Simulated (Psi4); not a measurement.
# [C4H6CrS4]+ (SMILES CC1[S][Cr+]2([S]C(C)=[S]->2)<-[S]=1): a first try and a second

Aim: the energy in a field of [C4H6CrS4]+ at UHF-D3(BJ)/aug-pcseg-0 (density fitting, dipole perturbation λ (added as +λ·μ, a field of −λ) (0, 0, -0.005) a.u.).

Program for the calculation: Psi4 1.11.

9 further runs of the same task are left out: 7 that didn't finish, 2 set aside as unsound or not needed.

## 1. The structure to begin with

The species is [C4H6CrS4]+ (15 atoms), meant as a quartet with charge +1. As SMILES, `CC1[S][Cr+]2([S]C(C)=[S]->2)<-[S]=1`. The shape comes from GFN2-xTB, which is rough for such elements, and wasn't checked as a minimum. This is one conformer, not always the lowest.

Bond lengths: Cr1–S2 2.310 Å, S2–C3 1.704 Å, C3–C4 1.471 Å, Cr1–S5 2.366 Å, C3–S5 1.683 Å, Cr1–S9 2.308 Å, S9–C10 1.705 Å, C10–C11 1.471 Å, Cr1–S12 2.368 Å, C10–S12 1.682 Å, C4–H6 1.088 Å, C4–H7 1.091 Å, C4–H8 1.094 Å, C11–H13 1.088 Å, C11–H14 1.092 Å, C11–H15 1.092 Å. Some angles: Cr1–S2–C3 86.5°, S2–Cr1–S5 74.6°, S2–Cr1–S9 114.7°, S2–Cr1–S12 107.5°, S5–Cr1–S9 109.0°, S5–Cr1–S12 174.8°, S9–Cr1–S12 74.6°, S2–C3–C4 122.6°, S2–C3–S5 113.7°, C4–C3–S5 123.7°.

## 2. First attempt

Contents of c4h6crs4.xyz:

```xyz
15
C4H6CrS4
Cr     0.002650     0.994550    -0.155910
S     -1.522810    -0.456280    -1.107720
C     -2.650700     0.162050     0.009450
C     -4.052660    -0.280690     0.047450
S     -2.010470     1.326340     1.042280
H     -4.540670     0.055910     0.959810
H     -4.114870    -1.366130    -0.038740
H     -4.597270     0.130000    -0.807480
S      1.549080    -0.006860     1.233970
C      2.656720     0.153470    -0.052390
C      4.052280    -0.300140     0.042760
S      1.996930     0.866000    -1.425360
H      4.590150    -0.097850    -0.880640
H      4.083000    -1.371180     0.255890
H      4.558620     0.190840     0.876630
```

Contents of c4h6crs4.py:

```python
import psi4

psi4.set_memory(3300000000)
psi4.set_num_threads(1)
psi4.core.set_output_file('psi4.out', False)

with open('c4h6crs4.xyz') as f:
    atoms = ''.join(f.readlines()[2:])
geom = psi4.geometry('1 4\n' + atoms + 'symmetry c1\nno_reorient\nno_com')

psi4.set_options({
    'reference': 'uhf',
    'perturb_h': True,
    'perturb_with': 'dipole',
    'perturb_dipole': [0.0, 0.0, -0.005],
    'd_convergence': 1e-06,
    'maxiter': 100,
    'mom_start': 5,
})

energy_value, wavefunction = psi4.energy("hf-d3bj2b/aug-pcseg-0", return_wfn=True)
print(f'total energy {energy_value:.8f} hartree = {energy_value * 27.211386:.5f} eV')
```

The run is started by

```console
python c4h6crs4.py
```

psi4.out:

```text
=> Loading Basis Set <=

    Name: AUG-PCSEG-0
    Role: ORBITAL
    Keyword: BASIS

   => HF-D3(BJ): Empirical Dispersion <=

        s6 =       1.000000
        s8 =       0.917100
        a1 =       0.338500
        a2 =       2.883000

         ---------------------------------------------------------
                                   SCF
                              UHF Reference
                        1 Threads,   3147 MiB Core
         ---------------------------------------------------------

  ==> Geometry <==

    Molecular point group: c1
    Full point group: C1

    Geometry (in Angstrom), charge = 1, multiplicity = 4:

[... 93 lines left out ...]
                           Total Energy        Delta E     RMS |[F,P]|
[... 4 lines left out ...]
   @DF-UHF iter   3: -2782.77237944354874   -6.14288e+00   8.40514e-03 DIIS/ADIIS
[... 3 lines left out ...]
   @DF-UHF iter   7: -2783.76115449482586   -1.11116e-02   2.10918e-04 DIIS/ADIIS/MOM
[... 4 lines left out ...]
   @DF-UHF iter  92: -2632.18762827309956    3.87331e+00   1.28785e-02 DIIS/ADIIS/MOM
[... 3 lines left out ...]
   @DF-UHF iter  96: -2632.65719815145621    2.37314e+00   1.12628e-02 DIIS/ADIIS/MOM
[... 3 lines left out ...]
   @DF-UHF iter 100: -2623.46222670973202    3.82550e+00   1.40326e-02 DIIS/ADIIS/MOM
[... 1 line left out ...]
PsiException: Could not converge SCF iterations in 100 iterations.

  Failed to converge.
```

On the terminal:

```text
psi4.driver.p4util.exceptions.SCFConvergenceError: Could not converge SCF iterations in 100 iterations.
```

Run time: 54 s. Hardware: 1 thread of Intel Xeon Platinum 8488C (Sapphire Rapids), shared host; peak memory 0.58 GiB.

## 3. Diagnosis

No converged result was reached.

The log says `psi4.driver.p4util.exceptions.SCFConvergenceError: Could not converge SCF iterations in 100 iterations.`. In place of `'mom_start': 5,` the sound input has `'soscf': True,`, `'soscf_start_convergence': 0.001,`. These settings are changed for another try; the log doesn't prove which change is needed.

## 4. Second attempt

c4h6crs4.xyz is that of step 2.

Changes to c4h6crs4.py since step 2:

```diff
@@ -17,3 +17,4 @@
     'maxiter': 100,
-    'mom_start': 5,
+    'soscf': True,
+    'soscf_start_convergence': 0.001,
 })
```

The run is started by

```console
python c4h6crs4.py
```

psi4.out:

```text
[...]
  Running in c1 symmetry.
[...]
  Nuclear repulsion = 1073.944913864175078
[...]
  Multiplicity = 4
[...]
  Nalpha       = 60
  Nbeta        = 57
[...]
    Number of basis functions: 171
[...]
   @DF-UHF iter   1: -2781.70082471096066    2.00612e+00   1.33819e-02 DIIS/ADIIS
[...]
   @DF-UHF iter  20: -2783.77674550742313   -1.35699e-07   9.31551e-07 SOSCF, nmicro=conv
[...]
   @S^2 Observed:                4.566559129E+00
[...]
    Orbital Energies [Eh]
    ---------------------
    Alpha Occupied:
       1A   -220.983404     2A    -92.155643     3A    -92.106367
       4A    -92.047866     5A    -92.045308     6A    -26.570116
       7A    -22.829181     8A    -22.828200     9A    -22.827849
      10A    -11.594069    11A    -11.532962    12A    -11.429538
      13A    -11.383132    14A     -9.102810    15A     -9.054023
      16A     -8.996240    17A     -8.993416    18A     -6.917700
      19A     -6.913129    20A     -6.900942    21A     -6.868481
      22A     -6.864690    23A     -6.862819    24A     -6.811503
      25A     -6.808433    26A     -6.807302    27A     -6.805769
      28A     -6.804344    29A     -6.803455    30A     -3.804935
      31A     -2.522940    32A     -2.499871    33A     -2.489545
      34A     -1.372110    35A     -1.310979    36A     -1.180766
[...]
  @DF-UHF Final Energy: -2783.77674550742313
   => Energetics <=
    Nuclear Repulsion Energy =           1073.9449138641750778
    One-Electron Energy =               -5954.9435632159384113
    Two-Electron Energy =                2097.3996610472795510
    Total Energy =                      -2783.7767455074231293
  UHF NO Occupations:
  HONO-2 :   58  A 1.0000000
  HONO-1 :   59  A 1.0000000
[...]
 Multipole Moments:
 ------------------------------------------------------------------------------------
     Multipole            Electronic (a.u.)      Nuclear  (a.u.)        Total (a.u.)
 ------------------------------------------------------------------------------------
 L = 1.  Multiply by 2.5417464519 to convert [e a0] to [Debye]
 Dipole X            :          1.2569056            0.5292745            1.7861801
 Dipole Y            :        -88.9098503           89.7357805            0.8259302
 Dipole Z            :         14.5752720          -13.6098642            0.9654077
 Magnitude           :                                                    2.1919426
[...]
```

The script printed:

```text
total energy -2783.77674551 hartree = -75750.42356 eV
```

Wall time 66 s (1 thread of Intel Xeon Platinum 8488C (Sapphire Rapids), shared host); peak memory 0.66 GiB.

## 5. Outcome

Level: UHF-D3(BJ)/aug-pcseg-0 (density fitting, dipole perturbation λ (added as +λ·μ, a field of −λ) (0, 0, -0.005) a.u.).

| quantity | value |
| --- | --- |
| total energy | -2783.77675 Eh |
| dispersion energy | -466.70 kJ/mol |
| ⟨S²⟩ | 4.567 |

In words: ⟨S²⟩ is 4.57 where a pure quartet has 3.75: the reference is spin-contaminated.
